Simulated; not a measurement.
# K2Cl3: one candidate structure, part 2 of 3

Aim: relax K2Cl3 from this start, corundum type (R-3c, No. 167), and see where it ends.

DFT PBE, scalar-relativistic, plane waves, PAW.

**3. Coarse relaxation**

Input file input.yaml:

```yaml
crystal:
  lattice:
    - [3.6532424249, 2.1092004974, 6.649449823]
    - [-3.6532424249, 2.1092004974, 6.649449823]
    - [0.0, -4.218400995, 6.649449823]
  atoms:
    - { symbol: K, position: [0.85218, 0.85218, 0.85218] }
    - { symbol: K, position: [0.64782, 0.64782, 0.64782] }
    - { symbol: K, position: [0.14782, 0.14782, 0.14782] }
    - { symbol: K, position: [0.35218, 0.35218, 0.35218] }
    - { symbol: Cl, position: [0.05625, 0.44375, 0.75] }
    - { symbol: Cl, position: [0.75, 0.05625, 0.44375] }
    - { symbol: Cl, position: [0.44375, 0.75, 0.05625] }
    - { symbol: Cl, position: [0.94375, 0.55625, 0.25] }
    - { symbol: Cl, position: [0.25, 0.94375, 0.55625] }
    - { symbol: Cl, position: [0.55625, 0.25, 0.94375] }
basis:
  ecutwfc: 420
kpoints:
  mp_grid: { grid: [3, 3, 3] }
hamiltonian:
  xc: pbe
scf:
  occupations: { method: gaussian, width: 0.1 }
  lower_state_search: "off"
output:
  forces: true
  stress: true
  eigenvalues: true
relax:
  adjacent_minimum: "off"
  f_tol: 0.04
  max_steps: 70
  cell: { stress_tol: 0.4 }
```

Started as:

```bash
$ dft run input.yaml --threads 1 --pin off --max-ram 2560MiB --backend cpu --events-out ev --progress --plain --runs-dir out
```

The log of the run:

```text
Warning: RAYON_NUM_THREADS=1 ignored (pool sized by the plan → 1); use --threads N
Engine: dft, aarch64-unknown-linux-gnu
Pseudopotentials: kind: paw
Pseudopotential: K, paw, valence charge 9, recommended cutoff 420 eV (normal), K.paw
Pseudopotential: Cl, paw, valence charge 7, recommended cutoff 420 eV (normal), Cl.paw
Functional definition: PBE
  parameter kappa = 0.804
  parameter beta = 0.06672455060314922
  exchange = pbe_x(kappa = kappa, mu = beta*pi^2/3)
  correlation = pbe_c(beta = beta)
Crystal: 10 atoms, lattice volume = 307.421 Å³
Basis set: ecut = 420 eV, 5975 PW (Γ), exchange–correlation on 108×108×108 points (8 copies of the dense FFT grid, shifted against one another)
Bands: 49, of which v1, the nominal top of the filled ones, is band 39 counted from 1 (38 counted from 0)
Symmetry: 12 space group operations
Space group: R-3c (ITA 167), of the structure as read, at distance tolerance 6.7e-5 Å
k-points: 6 of 27
Non-local potential: K, projectors of the file, l = 0: 3, l = 1: 2, l = 2: 2
Non-local potential: Cl, projectors of the file, l = 0: 2, l = 1: 2, l = 2: 2
PAW form: soft (Blöchl's): semilocal exchange-correlation on the pseudo side does not see the compensation charge
PAW one-centre angular grid: K, 110 points (default); XC on 64 Gauss nodes
PAW one-centre angular grid: Cl, 110 points (default); XC on 64 Gauss nodes
Initial density: superposition of atomic densities (neutral atoms: chi_scale 0, normalization atom), corrected by the library's trained network
Initial wavefunctions: pseudopotential atomic-orbital guess
Functional: x = pbe(κ = 0.804, μ = 0.2195149727645171), c = pbe(β = 0.06672455060314922)
SCF iter   1: F=—  HF=-12640.584209 eV  |F-HF|=—  |Δ(HF+E_count)|=         —  Δρ=2.06e-3  dr2=1.45e-2  ethr=1.77e-3  ⟨swp⟩=9.2  Hψ=1404  notcnv=0  defer=5
preconditioner: auto → LDOS  [metal: Δε(μ)=0.013 eV  Ē_g=13.522 eV  σ=0.100 eV  W_gap=0.07  n_scr=58 (ndim 8)  ℏωp=17.7 eV  f_vac=0.127  D(μ)=27.35/eV (n_scr^D=332)  β→1.0]
SCF iter   2: F=—  HF=-12640.578897 eV  |F-HF|=—  |Δ(HF+E_count)|=   5.31e-3  Δρ=2.30e-3  dr2=9.06e-3  ethr=1.86e-5  ⟨swp⟩=2.0  Hψ=555  notcnv=0  defer=6
SCF iter   3: F=—  HF=-12640.577261 eV  |F-HF|=—  |Δ(HF+E_count)|=   1.64e-3  Δρ=2.73e-4  dr2=5.78e-4  ethr=1.16e-5  ⟨swp⟩=2.0  Hψ=498  notcnv=0  defer=6
SCF iter   4: F=—  HF=-12640.577204 eV  |F-HF|=—  |Δ(HF+E_count)|=   5.73e-5  Δρ=1.06e-4  dr2=2.71e-5  ethr=7.41e-7  ⟨swp⟩=3.0  Hψ=565  notcnv=0  defer=6
SCF iter   5: F=—  HF=-12640.577097 eV  |F-HF|=—  |Δ(HF+E_count)|=   1.06e-4  Δρ=3.18e-5  dr2=3.65e-6  ethr=3.47e-8  ⟨swp⟩=2.0  Hψ=390  notcnv=0  defer=6
SCF iter   6: F=—  HF=-12640.577098 eV  |F-HF|=—  |Δ(HF+E_count)|=   9.64e-7  Δρ=1.38e-5  dr2=6.77e-7  ethr=4.68e-9  ⟨swp⟩=3.0  Hψ=516  notcnv=0  defer=6
SCF iter   7: F=—  HF=-12640.577098 eV  |F-HF|=—  |Δ(HF+E_count)|=   3.93e-8  Δρ=6.07e-6  dr2=1.23e-7  ethr=8.67e-10  ⟨swp⟩=2.8  Hψ=595  notcnv=0  defer=6
SCF iter   8: F=-12640.577098 eV  HF=-12640.577098 eV  |F-HF|=2.18e-9  |Δ(HF+E_count)|=   2.03e-8  Δρ=1.55e-6  dr2=7.64e-9  ethr=1.28e-10  ⟨swp⟩=13.3  Hψ=1280  notcnv=0
SCF 1 converged in 8 iterations: F = -12640.577098 eV  dr2 = 7.64e-9
relax step   1: F+E_penalty+E_count = -12640.57709835 eV  Δ(F+E_penalty+E_count) = +0.000e0 eV  max|allowed force component| = 2.600e-1 eV/Å  Δτ_max = 0.0000 Å  P = +4.314 GPa  Ω = 307.421 Å³  (8 SCF iters, dr2 threshold 1.00e-7 eV, accepted)
Crystal: 10 atoms, lattice volume = 351.054 Å³
Basis set: ecut = 420 eV, 6863 PW (Γ), exchange–correlation on 108×108×108 points (8 copies of the dense FFT grid, shifted against one another)
Initial density: handed on by an earlier stage of this run
Initial wavefunctions: those handed on with the density
iter 1 solved again at ethr=2.15e-4 eV; its pass at ethr=3.10e-3 eV (dr2=1.68e-1 eV) is discarded
SCF iter   1: F=—  HF=-12641.448443 eV  |F-HF|=—  |Δ(HF+E_count)|=         —  Δρ=4.88e-3  dr2=1.74e-1  ethr=2.15e-4  ⟨swp⟩=2.7  Hψ=1267  notcnv=0
preconditioner: auto → LDOS  [metal: Δε(μ)=0.004 eV  Ē_g=13.492 eV  σ=0.100 eV  W_gap=0.02  n_scr=58 (ndim 8)  ℏωp=16.6 eV  f_vac=0.197  D(μ)=30.52/eV (n_scr^D=362)  β→1.0]
SCF iter   2: F=—  HF=-12641.385031 eV  |F-HF|=—  |Δ(HF+E_count)|=   6.34e-2  Δρ=4.91e-3  dr2=6.46e-2  ethr=2.15e-4  ⟨swp⟩=3.0  Hψ=557  notcnv=0
SCF iter   3: F=—  HF=-12641.376329 eV  |F-HF|=—  |Δ(HF+E_count)|=   8.70e-3  Δρ=1.99e-3  dr2=1.36e-2  ethr=8.29e-5  ⟨swp⟩=2.0  Hψ=521  notcnv=0
SCF iter   4: F=—  HF=-12641.374725 eV  |F-HF|=—  |Δ(HF+E_count)|=   1.60e-3  Δρ=5.79e-4  dr2=1.86e-3  ethr=1.74e-5  ⟨swp⟩=1.0  Hψ=294  notcnv=0
SCF iter   5: F=—  HF=-12641.374409 eV  |F-HF|=—  |Δ(HF+E_count)|=   3.16e-4  Δρ=1.81e-4  dr2=1.34e-4  ethr=2.39e-6  ⟨swp⟩=2.0  Hψ=471  notcnv=0
SCF iter   6: F=—  HF=-12641.374348 eV  |F-HF|=—  |Δ(HF+E_count)|=   6.11e-5  Δρ=5.17e-5  dr2=1.21e-5  ethr=1.71e-7  ⟨swp⟩=2.8  Hψ=575  notcnv=0
SCF iter   7: F=—  HF=-12641.374352 eV  |F-HF|=—  |Δ(HF+E_count)|=   4.22e-6  Δρ=1.82e-5  dr2=1.59e-6  ethr=1.55e-8  ⟨swp⟩=2.0  Hψ=471  notcnv=0
SCF iter   8: F=-12641.374352 eV  HF=-12641.374352 eV  |F-HF|=6.86e-8  |Δ(HF+E_count)|=   5.56e-8  Δρ=8.87e-6  dr2=2.40e-7  ethr=1.28e-9  ⟨swp⟩=9.5  Hψ=1390  notcnv=0
SCF 2 converged in 8 iterations: F = -12641.374352 eV  dr2 = 2.40e-7
relax step   2: F+E_penalty+E_count = -12641.37435185 eV  Δ(F+E_penalty+E_count) = -7.973e-1 eV  max|allowed force component| = 7.916e-2 eV/Å  Δτ_max = 0.0739 Å  P = +1.323 GPa  Ω = 351.054 Å³  energy of the carried Pulay correction = -3.643e-4 eV  (8 SCF iters, dr2 threshold 1.00e-6 eV, accepted)
Crystal: 10 atoms, lattice volume = 375.209 Å³
Basis set: ecut = 420 eV, 7277 PW (Γ), exchange–correlation on 108×108×108 points (8 copies of the dense FFT grid, shifted against one another)
iter 1 solved again at ethr=2.87e-4 eV; its pass at ethr=3.10e-3 eV (dr2=2.24e-1 eV) is discarded
SCF iter   1: F=—  HF=-12641.598320 eV  |F-HF|=—  |Δ(HF+E_count)|=         —  Δρ=6.06e-3  dr2=2.25e-1  ethr=2.87e-4  ⟨swp⟩=3.3  Hψ=1470  notcnv=0
preconditioner: auto → LDOS  [metal: Δε(μ)=0.016 eV  Ē_g=13.524 eV  σ=0.100 eV  W_gap=0.09  n_scr=58 (ndim 8)  ℏωp=16.0 eV  f_vac=0.212  D(μ)=32.36/eV (n_scr^D=392)  β→1.0]
SCF iter   2: F=—  HF=-12641.565293 eV  |F-HF|=—  |Δ(HF+E_count)|=   3.30e-2  Δρ=6.93e-3  dr2=1.59e-1  ethr=2.87e-4  ⟨swp⟩=3.0  Hψ=579  notcnv=0
SCF iter   3: F=—  HF=-12641.521647 eV  |F-HF|=—  |Δ(HF+E_count)|=   4.36e-2  Δρ=7.88e-4  dr2=3.56e-3  ethr=2.04e-4  ⟨swp⟩=2.0  Hψ=520  notcnv=0
SCF iter   4: F=—  HF=-12641.521421 eV  |F-HF|=—  |Δ(HF+E_count)|=   2.27e-4  Δρ=5.48e-4  dr2=8.37e-4  ethr=4.57e-6  ⟨swp⟩=2.5  Hψ=481  notcnv=0
SCF iter   5: F=—  HF=-12641.521292 eV  |F-HF|=—  |Δ(HF+E_count)|=   1.29e-4  Δρ=1.16e-4  dr2=5.80e-5  ethr=1.07e-6  ⟨swp⟩=3.0  Hψ=547  notcnv=0
SCF iter   6: F=—  HF=-12641.521356 eV  |F-HF|=—  |Δ(HF+E_count)|=   6.43e-5  Δρ=4.12e-5  dr2=5.59e-6  ethr=7.44e-8  ⟨swp⟩=2.0  Hψ=471  notcnv=0
SCF iter   7: F=—  HF=-12641.521358 eV  |F-HF|=—  |Δ(HF+E_count)|=   2.14e-6  Δρ=1.41e-5  dr2=1.02e-6  ethr=1.28e-9  ⟨swp⟩=10.3  Hψ=1369  notcnv=0
SCF iter   8: F=-12641.521358 eV  HF=-12641.521359 eV  |F-HF|=5.96e-8  |Δ(HF+E_count)|=   9.81e-8  Δρ=5.36e-6  dr2=1.60e-7  ethr=1.28e-9  ⟨swp⟩=5.0  Hψ=1031  notcnv=0
SCF 3 converged in 8 iterations: F = -12641.521358 eV  dr2 = 1.60e-7
relax step   3: F+E_penalty+E_count = -12641.52135847 eV  Δ(F+E_penalty+E_count) = -1.470e-1 eV  max|allowed force component| = 3.906e-2 eV/Å  Δτ_max = 0.0756 Å  P = +0.324 GPa  Ω = 375.209 Å³  energy of the carried Pulay correction = -5.461e-4 eV  (8 SCF iters, dr2 threshold 1.00e-6 eV, accepted)
Crystal: 10 atoms, lattice volume = 384.426 Å³
Basis set: ecut = 420 eV, 7481 PW (Γ), exchange–correlation on 108×108×108 points (8 copies of the dense FFT grid, shifted against one another)
iter 1 solved again at ethr=4.53e-5 eV; its pass at ethr=3.10e-3 eV (dr2=3.53e-2 eV) is discarded
SCF iter   1: F=—  HF=-12641.547677 eV  |F-HF|=—  |Δ(HF+E_count)|=         —  Δρ=2.54e-3  dr2=3.53e-2  ethr=4.53e-5  ⟨swp⟩=2.7  Hψ=1238  notcnv=0
preconditioner: auto → LDOS  [metal: Δε(μ)=0.013 eV  Ē_g=13.515 eV  σ=0.100 eV  W_gap=0.08  n_scr=58 (ndim 8)  ℏωp=15.8 eV  f_vac=0.219  D(μ)=33.70/eV (n_scr^D=404)  β→1.0]
SCF iter   2: F=—  HF=-12641.543364 eV  |F-HF|=—  |Δ(HF+E_count)|=   4.31e-3  Δρ=2.83e-3  dr2=2.64e-2  ethr=4.53e-5  ⟨swp⟩=2.0  Hψ=523  notcnv=0
SCF iter   3: F=—  HF=-12641.536168 eV  |F-HF|=—  |Δ(HF+E_count)|=   7.20e-3  Δρ=3.06e-4  dr2=5.17e-4  ethr=3.38e-5  ⟨swp⟩=2.0  Hψ=472  notcnv=0
SCF iter   4: F=—  HF=-12641.536142 eV  |F-HF|=—  |Δ(HF+E_count)|=   2.58e-5  Δρ=2.00e-4  dr2=1.23e-4  ethr=6.63e-7  ⟨swp⟩=2.7  Hψ=492  notcnv=0
SCF iter   5: F=—  HF=-12641.536140 eV  |F-HF|=—  |Δ(HF+E_count)|=   1.95e-6  Δρ=4.97e-5  dr2=1.27e-5  ethr=1.58e-7  ⟨swp⟩=3.0  Hψ=528  notcnv=0
SCF iter   6: F=—  HF=-12641.536145 eV  |F-HF|=—  |Δ(HF+E_count)|=   5.28e-6  Δρ=1.65e-5  dr2=1.21e-6  ethr=1.63e-8  ⟨swp⟩=2.0  Hψ=472  notcnv=0
SCF iter   7: F=—  HF=-12641.536046 eV  |F-HF|=—  |Δ(HF+E_count)|=   9.97e-5  Δρ=6.67e-6  dr2=2.29e-7  ethr=1.55e-9  ⟨swp⟩=3.0  Hψ=574  notcnv=0
SCF iter   8: F=—  HF=-12641.536046 eV  |F-HF|=—  |Δ(HF+E_count)|=   1.46e-8  Δρ=2.41e-6  dr2=2.45e-8  ethr=2.93e-10  ⟨swp⟩=2.0  Hψ=399  notcnv=0
SCF iter   9: F=-12641.536046 eV  HF=-12641.536046 eV  |F-HF|=6.35e-10  |Δ(HF+E_count)|=  3.75e-10  Δρ=5.05e-7  dr2=8.61e-10  ethr=8.21e-12  ⟨swp⟩=9.0  Hψ=1262  notcnv=0
SCF 4 converged in 9 iterations: F = -12641.536046 eV  dr2 = 8.61e-10
relax step   4: F+E_penalty+E_count = -12641.53604565 eV  Δ(F+E_penalty+E_count) = -1.469e-2 eV  max|allowed force component| = 1.550e-2 eV/Å  Δτ_max = 0.0386 Å  P = +0.023 GPa  Ω = 384.426 Å³  energy of the carried Pulay correction = -6.121e-4 eV  (9 SCF iters, accepted)
Basis set: ecut = 420 eV, 7481 PW (Γ), exchange–correlation on 120×120×120 points (8 copies of the dense FFT grid, shifted against one another)
Initial wavefunctions: pseudopotential atomic-orbital guess (no wavefunctions were taken with the density)
iter 1 solved again at ethr=2.40e-8 eV; its pass at ethr=3.10e-3 eV (dr2=1.87e-5 eV) is discarded
SCF iter   1: F=—  HF=-12641.538649 eV  |F-HF|=—  |Δ(HF+E_count)|=         —  Δρ=1.58e-4  dr2=1.09e-5  ethr=2.40e-8  ⟨swp⟩=3.2  Hψ=2253  notcnv=0
preconditioner: auto → LDOS  [metal: Δε(μ)=0.009 eV  Ē_g=13.526 eV  σ=0.100 eV  W_gap=0.05  n_scr=58 (ndim 8)  ℏωp=15.8 eV  f_vac=0.215  D(μ)=34.07/eV (n_scr^D=416)  β→1.0]
SCF iter   2: F=—  HF=-12641.539860 eV  |F-HF|=—  |Δ(HF+E_count)|=   1.21e-3  Δρ=1.08e-5  dr2=2.58e-7  ethr=1.40e-8  ⟨swp⟩=2.0  Hψ=518  notcnv=0
SCF iter   3: F=—  HF=-12641.539899 eV  |F-HF|=—  |Δ(HF+E_count)|=   3.87e-5  Δρ=3.41e-6  dr2=2.79e-8  ethr=8.21e-12  ⟨swp⟩=13.2  Hψ=1653  notcnv=0
SCF iter   4: F=-12641.539899 eV  HF=-12641.539899 eV  |F-HF|=6.11e-10  |Δ(HF+E_count)|=   1.22e-9  Δρ=1.12e-6  dr2=3.27e-9  ethr=8.21e-12  ⟨swp⟩=5.0  Hψ=1062  notcnv=0
SCF 5 converged in 4 iterations: F = -12641.539899 eV  dr2 = 3.27e-9
relax step   5: F+E_penalty+E_count = -12641.53989861 eV  Δ(F+E_penalty+E_count) = -3.853e-3 eV  max|allowed force component| = 1.554e-2 eV/Å  Δτ_max = 0.0000 Å  P = +0.045 GPa  Ω = 384.426 Å³  stress off target by 4.92e-2 GPa  SCF on the basis re-selected at this cell (its energy is not comparable with the rows above)  (4 SCF iters)
basis re-selected at this cell: Δ(F+E_penalty+E_count) = -3.853e-3 eV, ΔP = +0.022 GPa vs the last step (what re-selecting the basis moved, of the pressure what is left beyond the Pulay correction that the steps carried, after the strain that the cell walked since its last selection, with what the two solves' SCF thresholds leave and, on support functions, any second-order correction that the steps lacked; it is no measure of the basis error at this ecutwfc). The dense FFT grid was sized anew with the basis: this SCF ran on 60×60×60 points, the steps before it on 54×54×54, so part of this shift can come from that change (see relax.cell in the input reference). This SCF's stress stands 4.92e-2 GPa from its target on what of the cell is left free (relax.cell.stress_tol is 4.00e-1 GPa) and its largest allowed force component is 1.55e-2 eV/Å (relax.f_tol is 4.00e-2 eV/Å): within both
SCF converged after 4 iterations
Free energy (F): -12641.539899 eV
Harris-Foulkes:  -12641.539899 eV  (|F-HF|=6.11e-10)
Internal energy: -12641.369521 eV  (E = F + TS)
E sigma→0 (E₀):  -12641.454710 eV
Entropy (-TS):   -0.170377 eV (-17.038 meV/atom)
Fermi energy:    -1.099685 eV
--- Per-component energies (eV) ---
  E_band       = -714.560046
  E_kinetic    = 1979.178240
  E_local      = -4621.346713  (includes V_loc(G=0)·N_el)
  E_nonlocal   = 221.454870
  E_hartree    = 1594.887975
  E_xc         = -1180.931979
  E_vxc        = -1387.801698  (∫ρ·V_xc dr)
  E_paw        = -7082.389921  (= ΣΔE_a)
  E_vpaw       = -95.821454  (= ΣTr[D̂ρ^β])
  E_aug_tail   = 0.000527  (compensation charges beyond the density's cutoff)
  E_ewald      = -3552.222520
  E_smearing   = -0.170377  (= −TS)
  E_closure    = -0.000000  (closes the sum)
  Σ components = -12641.539899   (vs F -12641.539899, Δ=0.00e0)
--- Forces (eV/Å), atoms counted from 1 ---
  atom   1  K      0.00000000     0.00000000    -0.01554416
  atom   2  K      0.00000000    -0.00000000     0.01554416
  atom   3  K     -0.00000000    -0.00000000     0.01554416
  atom   4  K     -0.00000000     0.00000000    -0.01554416
  atom   5  Cl    -0.01225964    -0.00000000     0.00000000
  atom   6  Cl     0.00612982    -0.01061716    -0.00000000
  atom   7  Cl     0.00612982     0.01061716     0.00000000
  atom   8  Cl     0.01225964     0.00000000    -0.00000000
  atom   9  Cl    -0.00612982     0.01061716     0.00000000
  atom  10  Cl    -0.00612982    -0.01061716    -0.00000000
  max |Σ_I F_I| component: 3.90e-18 eV/Å
--- Stress (GPa, compression-positive) ---
        0.049156      -0.000000       0.000000
       -0.000000       0.049156       0.000000
        0.000000       0.000000       0.037053
  P = ⅓ Tr σ = 0.0451 GPa (0.451 kbar)
--- Band table (eV; the first three rows and the last of 6) ---
  k-point 0: bands = ["-28.1560", "-28.1533", "-28.1526", "-28.1510", "-13.3941", "-13.3510", "-13.3409", "-13.3409", "-13.2355", "-13.2355", "-11.6904", "-11.6904", "-11.6826", "-11.6552", "-11.6551", "-11.6501", "-11.6501", "-11.6052", "-11.6052", "-11.5065", "-11.5065", "-11.4983", "-2.0351", "-2.0009", "-1.7777", "-1.7588", "-1.7588", "-1.7236", "-1.7236", "-1.3619", "-1.3619", "-1.3382", "-1.3011", "-1.3011", "-1.2568", "-1.2317", "-1.2317", "-1.1034", "-1.0750", "-1.0750", "4.4775", "6.8422", "6.8652", "7.2675", "7.2675", "7.2715", "7.2715", "7.5308", "7.7935"]
  k-point 1: bands = ["-28.1550", "-28.1534", "-28.1527", "-28.1517", "-13.4080", "-13.3801", "-13.3131", "-13.2955", "-13.2595", "-13.2487", "-11.6770", "-11.6722", "-11.6679", "-11.6562", "-11.6529", "-11.6485", "-11.6082", "-11.6078", "-11.5839", "-11.5666", "-11.5422", "-11.5042", "-2.0119", "-1.9279", "-1.9025", "-1.8196", "-1.6757", "-1.6753", "-1.6129", "-1.4510", "-1.3563", "-1.3388", "-1.3237", "-1.2780", "-1.2579", "-1.2256", "-1.1997", "-1.1653", "-1.1453", "-1.1172", "5.1430", "6.3251", "6.9212", "6.9467", "7.0068", "7.1526", "7.2870", "7.3967", "7.9424"]
  k-point 2: bands = ["-28.1549", "-28.1533", "-28.1529", "-28.1518", "-13.4025", "-13.3874", "-13.3452", "-13.2959", "-13.2575", "-13.2112", "-11.6830", "-11.6829", "-11.6629", "-11.6613", "-11.6557", "-11.6517", "-11.6483", "-11.6012", "-11.5938", "-11.5555", "-11.5058", "-11.4897", "-2.0264", "-1.9060", "-1.8952", "-1.7364", "-1.7136", "-1.6530", "-1.5914", "-1.4516", "-1.4034", "-1.3707", "-1.3609", "-1.3006", "-1.2627", "-1.2351", "-1.1989", "-1.1928", "-1.1205", "-1.0942", "5.2995", "6.5591", "6.7255", "6.9292", "6.9445", "7.0484", "7.4411", "7.5280", "7.7616"]
  k-point 5: bands = ["-28.1543", "-28.1541", "-28.1523", "-28.1522", "-13.3982", "-13.3902", "-13.3261", "-13.3161", "-13.2414", "-13.2308", "-11.6810", "-11.6703", "-11.6661", "-11.6601", "-11.6581", "-11.6473", "-11.6351", "-11.6162", "-11.5771", "-11.5408", "-11.5351", "-11.5014", "-1.9965", "-1.9381", "-1.8113", "-1.7290", "-1.7036", "-1.6154", "-1.5698", "-1.5324", "-1.4879", "-1.3920", "-1.3355", "-1.2926", "-1.2452", "-1.2310", "-1.2196", "-1.1663", "-1.1492", "-1.1319", "5.8556", "6.1371", "6.4742", "6.9971", "7.0177", "7.1848", "7.3205", "7.4467", "7.6791"]
--- Relaxed structure (4 steps of the walk, 4 accepted, 1 SCFs on fresh bases) ---
  F+E_penalty+E_count = -12641.53989861 eV   max|allowed force component| = 1.554e-2 eV/Å   (the final SCF, on the basis selected at the relaxed cell)
  cell:  # Å, volume = 384.4259 Å³
    - [3.9604767837615658, 2.286582337188537, 7.075009612448294]
    - [-3.9604767837615658, 2.286582337188537, 7.075009612448294]
    - [2.3795284625605458e-34, -4.573164674483475, 7.075009612413906]
  atoms:
    - { symbol: K, position: [0.8572186596519711, 0.8572186596519711, 0.8572186596519711] }
    - { symbol: K, position: [0.6427813403480286, 0.6427813403480286, 0.6427813403480286] }
    - { symbol: K, position: [0.14278134034802883, 0.14278134034802883, 0.14278134034802883] }
    - { symbol: K, position: [0.357218659651971, 0.357218659651971, 0.3572186596519711] }
    - { symbol: Cl, position: [0.03051132343046925, 0.46948867656953064, 0.7499999999999999] }
    - { symbol: Cl, position: [0.7499999999999999, 0.03051132343046925, 0.4694886765695305] }
    - { symbol: Cl, position: [0.46948867656953064, 0.75, 0.030511323430469417] }
    - { symbol: Cl, position: [0.9694886765695305, 0.5305113234304693, 0.25000000000000006] }
    - { symbol: Cl, position: [0.24999999999999994, 0.9694886765695305, 0.5305113234304693] }
    - { symbol: Cl, position: [0.5305113234304694, 0.25, 0.9694886765695305] }
```

Run time: 48 s. Hardware: 1 thread of Arm Neoverse V1, shared host; peak memory 0.56 GiB.

The steps of the relaxation:

| step | energy from step 1 (eV/cell) | largest force component (eV/Å) | pressure (GPa) | volume (Å³) |
| --- | --- | --- | --- | --- |
| 1 | 0.0000 | 0.2600 | 4.31 | 307.42 |
| 2 | -0.7973 | 0.0792 | 1.32 | 351.05 |
| 3 | -0.9443 | 0.0391 | 0.32 | 375.21 |
| 4 | -0.9589 | 0.0155 | 0.02 | 384.43 |
| 5 | -0.9628 | 0.0155 | 0.05 | 384.43 |

Step 1 is the start. Step 5 repeats the geometry before it on a plane-wave basis chosen anew for that cell, so its energy need not be comparable with the rows above.

Lengths and angles in the start's conventional setting:

|  | before | after | change |
| --- | --- | --- | --- |
| a (Å) | 7.306 | 7.921 | +8.4 % |
| b (Å) | 7.306 | 7.921 | +8.4 % |
| c (Å) | 19.948 | 21.225 | +6.4 % |
| volume (Å³/atom) | 30.74 | 38.44 | +25.0 % |
| shortest distance (Å) | 2.847 | 3.137 | +10.2 % |
| space group (0.01 Å) | R-3c | R-3c | same |

The run keeps the 12 symmetry operations of the start, so it could not have lowered the symmetry.

(Continued in part 3 of 3.)
